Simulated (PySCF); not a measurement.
# A gas-phase reaction: C2H14Ge2SSi2 + H2 → C2H14Ge2Si2 + H2S, part 2 of 2

PySCF 2.14.0. Atoms count from 0, parts from 1. Earlier steps stand in the parts before.

## 4. Energies of the species: PW6B95-D3(BJ)/aug-cc-pVDZ

Job settings and geometry (Å):

```
{"job": {"kind": "react", "xc": "PW6B95", "basis": "aug-cc-pVDZ", "disp": "d3bj", "grid": 1, "scf": {"conv": 1e-08}}, "charge": 0, "multiplicity": 1}
-1 C2H14Ge2SSi2 charge 0 multiplicity 1
Si     2.847850    -0.878570     0.008240
C      1.846690     0.229710     1.175020
Ge    -0.021260     0.536580     0.536390
S     -0.967140     1.870100     2.080360
Ge    -0.035590     1.604840    -1.643700
C     -1.023550    -1.196720     0.470090
Si    -2.799870    -1.040620    -0.172690
H      2.752470    -0.344470    -1.357750
H      2.301750    -2.239710     0.034520
H      4.243510    -0.894660     0.450240
H      2.335210     1.199750     1.272360
H      1.808230    -0.205240     2.173550
H     -1.973110     2.241180     1.302470
H      1.151600     2.490130    -1.902060
H     -1.223800     2.492220    -1.908680
H     -0.029940     0.624790    -2.781980
H     -0.454800    -1.860900    -0.179490
H     -1.018910    -1.637810     1.466220
H     -3.609680    -0.280920     0.785860
H     -3.358660    -2.382560    -0.349270
H     -2.770990    -0.327120    -1.459710

-1 H2 charge 0 multiplicity 1
H      0.388120     0.007240     0.011100
H     -0.388120    -0.007240    -0.011100

+1 C2H14Ge2Si2 charge 0 multiplicity 1
Si    -3.300040    -0.021210     0.083330
C     -1.701710    -1.038810     0.151680
Ge    -0.059330    -0.020240    -0.313960
Ge     0.322850     1.878240     1.089610
C      1.525350    -1.218250    -0.285560
Si     3.105250    -0.368600    -0.897860
H     -3.279290     0.996560     1.139150
H     -3.423930     0.620980    -1.228440
H     -4.432540    -0.928370     0.298980
H     -1.578790    -1.456200     1.151860
H     -1.776420    -1.884640    -0.532160
H     -0.234320     0.472890    -1.748170
H      1.286420     1.607160     2.214450
H      0.915390     3.071310     0.394740
H     -0.886230     2.431400     1.789900
H      1.319340    -2.101530    -0.889450
H      1.672220    -1.566430     0.737730
H      2.959070    -0.038630    -2.318300
H      3.335630     0.855430    -0.120400
H      4.231090    -1.291060    -0.717140

+1 H2S charge 0 multiplicity 1
S      0.000690     0.612230     0.013230
H     -0.957720    -0.305010    -0.009750
H      0.957030    -0.307230    -0.003470
```

Method: PW6B95-D3(BJ)/aug-cc-pVDZ reaction energy of separated species, gas phase.

The program printed:

```text
species 1 (C2H14Ge2SSi2)
final grid: 78944 points
cycle   1  E = -5218.6716081737  dE = -9.645e-01  |g| = 5.170e-01  |ddm| = 1.138e+01
cycle   2  E = -5218.6362210347  dE =  3.539e-02  |g| = 6.106e-01  |ddm| = 3.020e+00
cycle   3  E = -5218.7419362175  dE = -1.057e-01  |g| = 5.381e-02  |ddm| = 1.657e+00
cycle   4  E = -5218.7428391152  dE = -9.029e-04  |g| = 1.983e-02  |ddm| = 2.253e-01
cycle   5  E = -5218.7429587637  dE = -1.196e-04  |g| = 6.339e-03  |ddm| = 6.714e-02
cycle   6  E = -5218.7429710826  dE = -1.232e-05  |g| = 1.685e-03  |ddm| = 2.037e-02
cycle   7  E = -5218.7429720338  dE = -9.512e-07  |g| = 2.249e-04  |ddm| = 5.232e-03
cycle   8  E = -5218.7429720499  dE = -1.605e-08  |g| = 6.254e-05  |ddm| = 1.111e-03
cycle   9  E = -5218.7429720510  dE = -1.145e-09  |g| = 2.794e-05  |ddm| = 2.667e-04
converged SCF energy = -5218.7429720510

species 2 (H2)
final grid: 4944 points
cycle   1  E = -1.1687422179  dE = -2.305e-01  |g| = 1.523e-02  |ddm| = 1.764e+00
cycle   2  E = -1.1688609750  dE = -1.188e-04  |g| = 2.566e-03  |ddm| = 8.154e-02
cycle   3  E = -1.1688638820  dE = -2.907e-06  |g| = 5.039e-05  |ddm| = 9.143e-03
cycle   4  E = -1.1688638826  dE = -6.190e-10  |g| = 4.316e-07  |ddm| = 1.044e-04
converged SCF energy = -1.1688638826

species 3 (C2H14Ge2Si2)
final grid: 72624 points
cycle   1  E = -4820.1285151967  dE = -1.083e+00  |g| = 4.707e-01  |ddm| = 1.086e+01
cycle   2  E = -4820.0970332877  dE =  3.148e-02  |g| = 5.572e-01  |ddm| = 2.385e+00
cycle   3  E = -4820.1829805912  dE = -8.595e-02  |g| = 5.734e-02  |ddm| = 1.328e+00
cycle   4  E = -4820.1840453497  dE = -1.065e-03  |g| = 1.592e-02  |ddm| = 2.159e-01
cycle   5  E = -4820.1841211189  dE = -7.577e-05  |g| = 4.222e-03  |ddm| = 6.584e-02
cycle   6  E = -4820.1841267068  dE = -5.588e-06  |g| = 9.482e-04  |ddm| = 1.991e-02
cycle   7  E = -4820.1841267686  dE = -6.177e-08  |g| = 3.642e-04  |ddm| = 3.094e-02
cycle   8  E = -4820.1841268707  dE = -1.021e-07  |g| = 2.393e-04  |ddm| = 2.034e-02
cycle   9  E = -4820.1841269183  dE = -4.760e-08  |g| = 2.085e-04  |ddm| = 8.019e-03
cycle  10  E = -4820.1841269439  dE = -2.563e-08  |g| = 3.238e-04  |ddm| = 7.828e-03
[... 60 cycles left out ...]
cycle  71  E = -4820.1841269241  dE =  3.132e-09  |g| = 1.963e-04  |ddm| = 1.267e-03
cycle  72  E = -4820.1841269188  dE =  5.253e-09  |g| = 1.515e-04  |ddm| = 2.779e-03
cycle  73  E = -4820.1841269545  dE = -3.567e-08  |g| = 2.844e-04  |ddm| = 1.126e-02
cycle  74  E = -4820.1841270562  dE = -1.017e-07  |g| = 1.194e-03  |ddm| = 1.545e-02
cycle  75  E = -4820.1841268806  dE =  1.757e-07  |g| = 1.430e-04  |ddm| = 4.613e-02
cycle  76  E = -4820.1841269057  dE = -2.516e-08  |g| = 1.264e-04  |ddm| = 1.304e-02
cycle  77  E = -4820.1841268741  dE =  3.166e-08  |g| = 1.597e-04  |ddm| = 1.568e-02
cycle  78  E = -4820.1841269918  dE = -1.178e-07  |g| = 6.480e-04  |ddm| = 4.138e-02
cycle  79  E = -4820.1841268813  dE =  1.105e-07  |g| = 1.405e-04  |ddm| = 3.837e-02
cycle  80  E = -4820.1841269774  dE = -9.609e-08  |g| = 5.880e-04  |ddm| = 3.673e-02
SCF not converged, last energy = -4820.1841269774

species 4 (H2S)
final grid: 11264 points
cycle   1  E = -399.7059562232  dE = -5.335e-02  |g| = 1.662e-01  |ddm| = 2.722e+00
cycle   2  E = -399.7080878999  dE = -2.132e-03  |g| = 1.588e-01  |ddm| = 7.422e-01
cycle   3  E = -399.7163899320  dE = -8.302e-03  |g| = 3.713e-03  |ddm| = 3.662e-01
cycle   4  E = -399.7163939486  dE = -4.017e-06  |g| = 9.744e-04  |ddm| = 9.662e-03
cycle   5  E = -399.7163942765  dE = -3.279e-07  |g| = 3.646e-04  |ddm| = 1.907e-03
cycle   6  E = -399.7163943220  dE = -4.549e-08  |g| = 1.185e-05  |ddm| = 7.825e-04
cycle   7  E = -399.7163943221  dE = -7.725e-11  |g| = 7.542e-07  |ddm| = 3.915e-05
converged SCF energy = -399.7163943221
```

It took 9.8 min on 1 thread of Intel Xeon at 2.70GHz, shared host; peak memory 1.3 GiB.

**What went wrong.** The job runs 4 SCFs, and not all converged: the worst ends at a gradient of 5.9e-04 after 80 cycles. The remedy is to try a level shift, damping or a second-order solver. Numbers from the part that failed are no properties of the molecule.

## 5. Reaction energy: M06-2X/6-31++G** Ge:def2-SVP

The job, as its differences from that of step 4:

```diff
@@ -1,2 +1,2 @@
-{"job": {"kind": "react", "xc": "PW6B95", "basis": "aug-cc-pVDZ", "disp": "d3bj", "grid": 1, "scf": {"conv": 1e-08}}, "charge": 0, "multiplicity": 1}
+{"job": {"kind": "react", "xc": "M06-2X", "basis": {"default": "6-31++G**", "Ge": "def2-SVP"}, "scf": {"guess": "1e", "max_cycle": 58}}, "charge": 0, "multiplicity": 1}
 -1 C2H14Ge2SSi2 charge 0 multiplicity 1
```

Level: M06-2X/6-31++G** Ge:def2-SVP reaction energy of separated species, gas phase.

The program printed:

```text
species 1 (C2H14Ge2SSi2)
final grid: 159304 points
cycle   1  E = -4486.0299515693  dE =  5.251e+02  |g| = 1.740e+01  |ddm| = 1.114e+03
cycle   2  E = -4713.3803206172  dE = -2.274e+02  |g| = 1.091e+01  |ddm| = 1.109e+03
cycle   3  E = -4845.3179775893  dE = -1.319e+02  |g| = 1.434e+01  |ddm| = 1.729e+02
cycle   4  E = -5183.7680134104  dE = -3.385e+02  |g| = 8.487e+00  |ddm| = 7.698e+01
cycle   5  E = -5191.3156661513  dE = -7.548e+00  |g| = 5.196e+00  |ddm| = 6.295e+01
cycle   6  E = -5176.6977202874  dE =  1.462e+01  |g| = 8.882e+00  |ddm| = 5.935e+01
cycle   7  E = -5211.4363954160  dE = -3.474e+01  |g| = 5.953e+00  |ddm| = 4.509e+01
cycle   8  E = -5213.5542605151  dE = -2.118e+00  |g| = 3.716e+00  |ddm| = 4.754e+00
cycle   9  E = -5214.8036691968  dE = -1.249e+00  |g| = 1.540e+00  |ddm| = 4.049e+00
cycle  10  E = -5215.1388414572  dE = -3.352e-01  |g| = 3.826e-01  |ddm| = 2.043e+00
cycle  11  E = -5215.1671928025  dE = -2.835e-02  |g| = 1.002e-01  |ddm| = 7.879e-01
cycle  12  E = -5215.1701751545  dE = -2.982e-03  |g| = 2.054e-02  |ddm| = 2.393e-01
cycle  13  E = -5215.1702812167  dE = -1.061e-04  |g| = 7.658e-03  |ddm| = 6.249e-02
cycle  14  E = -5215.1702977030  dE = -1.649e-05  |g| = 1.775e-03  |ddm| = 1.933e-02
cycle  15  E = -5215.1702986977  dE = -9.946e-07  |g| = 6.991e-04  |ddm| = 4.760e-03
cycle  16  E = -5215.1702988880  dE = -1.904e-07  |g| = 1.710e-04  |ddm| = 2.129e-03
cycle  17  E = -5215.1702988990  dE = -1.097e-08  |g| = 3.882e-05  |ddm| = 6.461e-04
cycle  18  E = -5215.1702988994  dE = -4.393e-10  |g| = 1.628e-05  |ddm| = 1.266e-04
converged SCF energy = -5215.1702988994

species 2 (H2)
final grid: 10744 points
cycle   1  E = -1.1666355386  dE = -5.648e-02  |g| = 1.440e-02  |ddm| = 3.392e-01
cycle   2  E = -1.1667078032  dE = -7.226e-05  |g| = 9.498e-04  |ddm| = 1.263e-02
cycle   3  E = -1.1667081595  dE = -3.564e-07  |g| = 3.368e-05  |ddm| = 6.912e-04
cycle   4  E = -1.1667081604  dE = -9.013e-10  |g| = 5.835e-07  |ddm| = 7.097e-05
converged SCF energy = -1.1667081604

species 3 (C2H14Ge2Si2)
final grid: 147552 points
cycle   1  E = -4119.9464902702  dE =  5.140e+02  |g| = 1.751e+01  |ddm| = 3.605e+02
cycle   2  E = -4343.3540129105  dE = -2.234e+02  |g| = 1.060e+01  |ddm| = 3.633e+02
cycle   3  E = -4387.7171669888  dE = -4.436e+01  |g| = 1.441e+01  |ddm| = 1.693e+02
cycle   4  E = -4778.5670984288  dE = -3.908e+02  |g| = 8.770e+00  |ddm| = 7.726e+01
cycle   5  E = -4701.0996266673  dE =  7.747e+01  |g| = 9.033e+00  |ddm| = 2.014e+02
cycle   6  E = -4785.4794958341  dE = -8.438e+01  |g| = 9.448e+00  |ddm| = 2.324e+02
cycle   7  E = -4814.7747884029  dE = -2.930e+01  |g| = 3.835e+00  |ddm| = 2.303e+01
cycle   8  E = -4813.6727057101  dE =  1.102e+00  |g| = 2.608e+00  |ddm| = 3.378e+01
cycle   9  E = -4816.2285346609  dE = -2.556e+00  |g| = 1.536e+00  |ddm| = 3.347e+01
cycle  10  E = -4816.6352372397  dE = -4.067e-01  |g| = 1.369e+00  |ddm| = 3.785e+00
cycle  11  E = -4816.7343224379  dE = -9.909e-02  |g| = 1.458e+00  |ddm| = 2.152e+00
cycle  12  E = -4816.9153124093  dE = -1.810e-01  |g| = 6.447e-01  |ddm| = 7.915e-01
cycle  13  E = -4816.9722392566  dE = -5.693e-02  |g| = 1.335e-01  |ddm| = 7.499e-01
cycle  14  E = -4816.9757414403  dE = -3.502e-03  |g| = 2.367e-02  |ddm| = 1.995e-01
cycle  15  E = -4816.9758959394  dE = -1.545e-04  |g| = 6.159e-03  |ddm| = 4.711e-02
cycle  16  E = -4816.9759075294  dE = -1.159e-05  |g| = 9.798e-04  |ddm| = 1.539e-02
cycle  17  E = -4816.9759080343  dE = -5.049e-07  |g| = 2.393e-04  |ddm| = 5.214e-03
cycle  18  E = -4816.9759080606  dE = -2.626e-08  |g| = 6.693e-05  |ddm| = 1.075e-03
cycle  19  E = -4816.9759080625  dE = -1.944e-09  |g| = 1.737e-05  |ddm| = 2.348e-04
cycle  20  E = -4816.9759080627  dE = -1.528e-10  |g| = 6.570e-06  |ddm| = 9.207e-05
converged SCF energy = -4816.9759080627

species 4 (H2S)
final grid: 22496 points
cycle   1  E = -394.5814095255  dE =  2.813e-01  |g| = 2.433e+00  |ddm| = 6.239e+01
cycle   2  E = -397.7046300175  dE = -3.123e+00  |g| = 1.922e+00  |ddm| = 6.236e+01
cycle   3  E = -399.2550226915  dE = -1.550e+00  |g| = 4.629e-01  |ddm| = 3.787e+00
cycle   4  E = -399.3330846804  dE = -7.806e-02  |g| = 1.430e-01  |ddm| = 5.935e-01
cycle   5  E = -399.3406289140  dE = -7.544e-03  |g| = 1.434e-02  |ddm| = 2.075e-01
cycle   6  E = -399.3407428612  dE = -1.139e-04  |g| = 2.422e-03  |ddm| = 4.344e-02
cycle   7  E = -399.3407448619  dE = -2.001e-06  |g| = 8.676e-04  |ddm| = 5.910e-03
cycle   8  E = -399.3407451225  dE = -2.606e-07  |g| = 3.099e-05  |ddm| = 1.329e-03
cycle   9  E = -399.3407451231  dE = -6.004e-10  |g| = 5.047e-06  |ddm| = 8.882e-05
converged SCF energy = -399.3407451231

Reaction energy = 12.772 kcal/mol
```

Run time: 3.7 min. Hardware: 1 thread of Intel Xeon at 2.70GHz, shared host; peak memory 1.2 GiB.

Despite a poor start guess, the SCF converged in each of its 4 runs, the longest in 20 cycles.

Reaction energy at this level: 12.77 kcal/mol.

## 6. Side by side

Energies in kcal/mol, with wall time:

```csv
run,reaction,time
PBE0-D3(BJ)/def2-SVPD,9.20,2.6 min
TPSS-D3(BJ)/def2-SVPD,11.92,4.1 min
M06-2X/6-31++G** Ge:def2-SVP,12.77,3.7 min
```

## 7. Results

The summary covers parts 1 to 2.

| quantity | value |
| --- | --- |
| reaction energy (PBE0-D3(BJ)/def2-SVPD) | 9.20 kcal/mol |
| ΔH, ΔG at 298 K (xTB thermal terms) | +10.7, +8.5 kcal/mol |
| range of the reaction energy over the runs of this table | 9.20 to 12.77 kcal/mol |
| runs | 4, of which 1 failed and 0 ended on unsound input |

**Reading.** The reaction is endothermic by 10.7 kcal/mol in the gas phase; dispersion gives +2.66, and xTB itself gave 7.75 for the electronic energy (xTB energies and thermal terms come from the earlier relaxation of each species, not shown). No barrier was sought. The reaction energy runs from 9.20 (PBE0-D3(BJ)/def2-SVPD) to 12.77 kcal/mol (M06-2X/6-31++G** Ge:def2-SVP). Some runs hold a dispersion term and some don't.
